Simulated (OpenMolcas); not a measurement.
# A workflow on SnH2O2 (SMILES [OH][Sn][OH])

Aim: a series of 15 runs (HF/ANO-RCC-MB, CASSCF(4,4)/ANO-RCC-VDZ, RASSCF(4,4)/ANO-RCC-VDZ, CASPT2[IPEA 0](4,4)/ANO-RCC-VDZ, CASPT2(4,4)/ANO-RCC-VDZ, MC-PDFT[trevPBE](4,4)/ANO-RCC-VDZ, MC-PDFT[tPBE](4,4)/ANO-RCC-VDZ, PC-NEVPT2(4,4)/ANO-RCC-VDZ, and more) of H2O2Sn. 

The results are computed with OpenMolcas 26.06.

1 further run of the same task is left out (it didn't finish).

**1. The structure to begin with**

SnH2O2 has 5 atoms, charge 0, and is taken as a singlet. As SMILES, `[OH][Sn][OH]`. The shape is that of a PBE0-D4/def2-TZVP optimisation. This is one conformer, not always the lowest.

Bond lengths: O1–Sn2 1.987 Å, Sn2–O3 1.966 Å, O1–H4 0.960 Å, O3–H5 0.964 Å. Angles: O1–Sn2–O3 91.9°, Sn2–O1–H4 116.9°, Sn2–O3–H5 111.9°.

**2. The energy at HF/ANO-RCC-MB (DKH2) (run 1)**

File step1.input:

```
&GATEWAY
 COORD
 5
 angstrom
 O       -0.984300       0.177800      -0.613800
 Sn      -0.153700      -0.943900       0.800900
 O        1.561800       0.002900       0.636100
 H       -1.901200      -0.005600      -0.831400
 H        1.527200       0.695100      -0.033300
 BASIS=ANO-RCC-MB
 GROUP=NoSym

&SEWARD

&SCF
 PRORBITALS=0
```

The run is started by

```bash
export MOLCAS_MEM=1860
pymolcas step1.input > step1.log
```

What it wrote, cut to the lines that bear on the results:

```text
--- Start Module: gateway ---
[...]
--- Stop Module: gateway /rc=_RC_ALL_IS_WELL_ ---
--- Start Module: seward ---
[...]
      Basis functions           39
--- Stop Module: seward /rc=_RC_ALL_IS_WELL_ ---
[...]
--- Start Module: scf ---
[...]
       Convergence after  11 Iterations
[...]
::    Total SCF energy                              -6323.3383009187
[...]
      Total spin, S                                     0.0000000000
[...]
      Total electronic charge=   68.000000
      Total            charge=   -0.000000
[...]
      Dipole Moment (debye):
      Origin of the operator (angstrom)=   -0.0622   -0.7121    0.6206
                   X= -2.1561E+00               Y= -1.2097E+00               Z=  2.2508E-01           Total=  2.4825E+00
      Quadrupole Moment (debye*angstrom):
[...]
--- Stop Module: scf /rc=_RC_ALL_IS_WELL_ ---
[...]
```

It took 3.9 s on 1 thread of Arm Neoverse V2, shared host; peak memory 0.41 GiB.

**3. The vertical excitations at CASSCF(4,4)/ANO-RCC-VDZ (DKH2, 5 states averaged) (run 2)**

File step2.inp:

```
* H2O2Sn CASSCF
>>> EXPORT MOLCAS_PRINT=2

&GATEWAY
 Coord
 5
 angstrom
 O       -0.984300       0.177800      -0.613800
 Sn      -0.153700      -0.943900       0.800900
 O        1.561800       0.002900       0.636100
 H       -1.901200      -0.005600      -0.831400
 H        1.527200       0.695100      -0.033300
 Basis=ANO-RCC-MB
 Group=NoSym

&SEWARD

&RASSCF
 FileOrb=$CurrDir/step1.ScfOrb
 Spin=1
 Nactel=4 0 0
 Inactive=32
 Ras2=4
 CIRoot=5 5 1
 OrbListing=Nothing
>>> COPY $Project.RunFile RUNFIL1
>>> COPY $Project.RasOrb INPORB

&GATEWAY
 Coord
 5
 angstrom
 O       -0.984300       0.177800      -0.613800
 Sn      -0.153700      -0.943900       0.800900
 O        1.561800       0.002900       0.636100
 H       -1.901200      -0.005600      -0.831400
 H        1.527200       0.695100      -0.033300
 Basis=ANO-RCC-VDZ
 Group=NoSym

&SEWARD
>>> COPY $Project.RunFile RUNFIL2

&EXPBAS

&RASSCF
 FileOrb=$Project.ExpOrb
 Spin=1
 Nactel=4 0 0
 Inactive=32
 Ras2=4
 CIRoot=5 5 1
 OrbListing=Nothing
```

The run is started by

```bash
export MOLCAS_MEM=1860
pymolcas step2.inp > step2.log
```

What it wrote, cut to the lines that bear on the results:

```text
--- Start Module: gateway ---
[...]
--- Stop Module: gateway /rc=_RC_ALL_IS_WELL_ ---
[...]
      Basis functions           39
[...]
      Number of active orbitals                  4
[...]
      Spin quantum number                      0.0
[...]
      Active orbitals                            4
[...]
      Number of CSFs                            20
[...]
      Number of root(s) required                 5
[...]
      Convergence after 27 iterations
[...]
      printout of CI-coefficients larger than  0.05 for root  1
      energy=   -6323.351900
      conf/sym  1111     Coeff  Weight
             1  2200  -0.94278 0.88883
             3  2u0d   0.13002 0.01690
             4  u2d0   0.27083 0.07335
             6  2020   0.06773 0.00459
             8  2002   0.05492 0.00302
            10  udud   0.05599 0.00313
[...]
      Natural orbitals and occupation numbers for root  1
      sym 1:   1.966234   1.965655   0.042423   0.025688
      Natural orbitals and occupation numbers for root  2
      sym 1:   1.994601   0.999070   1.001159   0.005169
      Natural orbitals and occupation numbers for root  3
      sym 1:   1.366065   1.835206   0.636787   0.161942
[...]
::    RASSCF root number  1 Total energy:  -6323.35189960
::    RASSCF root number  2 Total energy:  -6323.17362642
[...]
      Basis functions           53
[...]
--- Start Module: expbas ---
[...]
      Convergence after 35 iterations
[...]
      Natural orbitals and occupation numbers for root  2
      sym 1:   1.999577   1.000383   0.999611   0.000428
      Natural orbitals and occupation numbers for root  3
      sym 1:   1.516946   1.860045   0.483064   0.139944
      Natural orbitals and occupation numbers for root  4
      sym 1:   1.000423   1.999490   0.000481   0.999607
      Natural orbitals and occupation numbers for root  5
      sym 1:   1.921008   1.434133   0.079031   0.565828
      ************************************************************************************************************************
      *                                                    Final results                                                     *
[...]
::    RASSCF root number  2 Total energy:  -6323.31054890
::    RASSCF root number  3 Total energy:  -6323.27820877
::    RASSCF root number  4 Total energy:  -6323.23568317
::    RASSCF root number  5 Total energy:  -6323.20495217
[...]
      Total electronic charge=   68.000000
      Total            charge=   -0.000000
[...]
```

Wall time 13 s (1 thread of Arm Neoverse V2, shared host); peak memory 0.42 GiB.

The roots found:

```
excited state  energy (eV)
            1        3.592
            2        4.472
            3        5.629
            4        6.466
```

Runs 3 to 11 aren't shown in full; the table further down has their settings and results.

**4. The vertical excitations at PC-NEVPT2(4,4)/ANO-RCC-VDZ (DKH2, pt2 variant QD-PC-NEVPT2, 5 states averaged) (run 12)**

File step12.inp:

```
&gateway
  coord
  5
  angstrom
  O       -0.984300       0.177800      -0.613800
  Sn      -0.153700      -0.943900       0.800900
  O        1.561800       0.002900       0.636100
  H       -1.901200      -0.005600      -0.831400
  H        1.527200       0.695100      -0.033300
  basis = ANO-RCC-VDZ
  group = NoSym

&seward

&rasscf
  fileorb = $CurrDir/step2.RasOrb
  spin = 1
  nactel = 4 0 0
  inactive = 32
  ras2 = 4
  ciroot = 5 5 1
  orblisting = Nothing

&caspt2
  pc-nevpt2
  multistate = all
```

The run is started by

```bash
export MOLCAS_MEM=1860
pymolcas step12.inp > step12.log
```

What it wrote, cut to the lines that bear on the results:

```text
--- Start Module: gateway ---
[...]
--- Stop Module: gateway /rc=_RC_ALL_IS_WELL_ ---
[...]
      Basis functions           53
[...]
--- Start Module: rasscf ---
[...]
      Number of active orbitals                  4
[...]
      Spin quantum number                      0.0
[...]
      Active orbitals                            4
[...]
      Number of CSFs                            20
[...]
      Number of root(s) required                 5
[...]
      Convergence after  4 iterations
[...]
      printout of CI-coefficients larger than  0.05 for root  1
      energy=   -6323.442555
      conf/sym  1111     Coeff  Weight
             1  2200   0.87627 0.76785
             3  2u0d  -0.17818 0.03175
             4  u2d0  -0.44708 0.19988
[...]
      Natural orbitals and occupation numbers for root  1
      sym 1:   1.966160   1.991155   0.033920   0.008766
      Natural orbitals and occupation numbers for root  2
      sym 1:   1.999577   1.000383   0.999611   0.000428
      Natural orbitals and occupation numbers for root  3
      sym 1:   1.516959   1.860049   0.483051   0.139941
      Natural orbitals and occupation numbers for root  4
      sym 1:   1.000423   1.999490   0.000481   0.999607
      Natural orbitals and occupation numbers for root  5
      sym 1:   1.921009   1.434124   0.079030   0.565837
      ************************************************************************************************************************
      *                                                    Final results                                                     *
[...]
::    RASSCF root number  1 Total energy:  -6323.44255483
::    RASSCF root number  2 Total energy:  -6323.31054908
[...]
      Total electronic charge=   68.000000
      Total            charge=   -0.000000
[...]
      Dipole Moment (debye):
      Origin of the operator (angstrom)=   -0.0622   -0.7121    0.6206
                   X= -1.0667E+00               Y= -3.3243E-01               Z= -1.4097E-01           Total=  1.1262E+00
      Quadrupole Moment (debye*angstrom):
[...]
--- Stop Module: rasscf /rc=_RC_ALL_IS_WELL_ ---
[...]
--- Start Module: caspt2 ---
[...]
::    QD-SC-NEVPT2 Root  2     Total energy:  -6323.58758915
::    QD-SC-NEVPT2 Root  3     Total energy:  -6323.57629191
::    QD-SC-NEVPT2 Root  4     Total energy:  -6323.50805140
::    QD-SC-NEVPT2 Root  5     Total energy:  -6323.50608825
[...]
--- Stop Module: caspt2 /rc=_RC_ALL_IS_WELL_ ---
[...]
```

Wall time 6.3 s (1 thread of Arm Neoverse V2, shared host); peak memory 0.42 GiB.

The roots found:

```
excited state  energy (eV)
            1        6.458
            2        6.752
            3        8.677
            4        8.704
```

Runs 13 to 14 aren't shown in full; the table further down has their settings and results.

(Continued in part 2 of 2.)
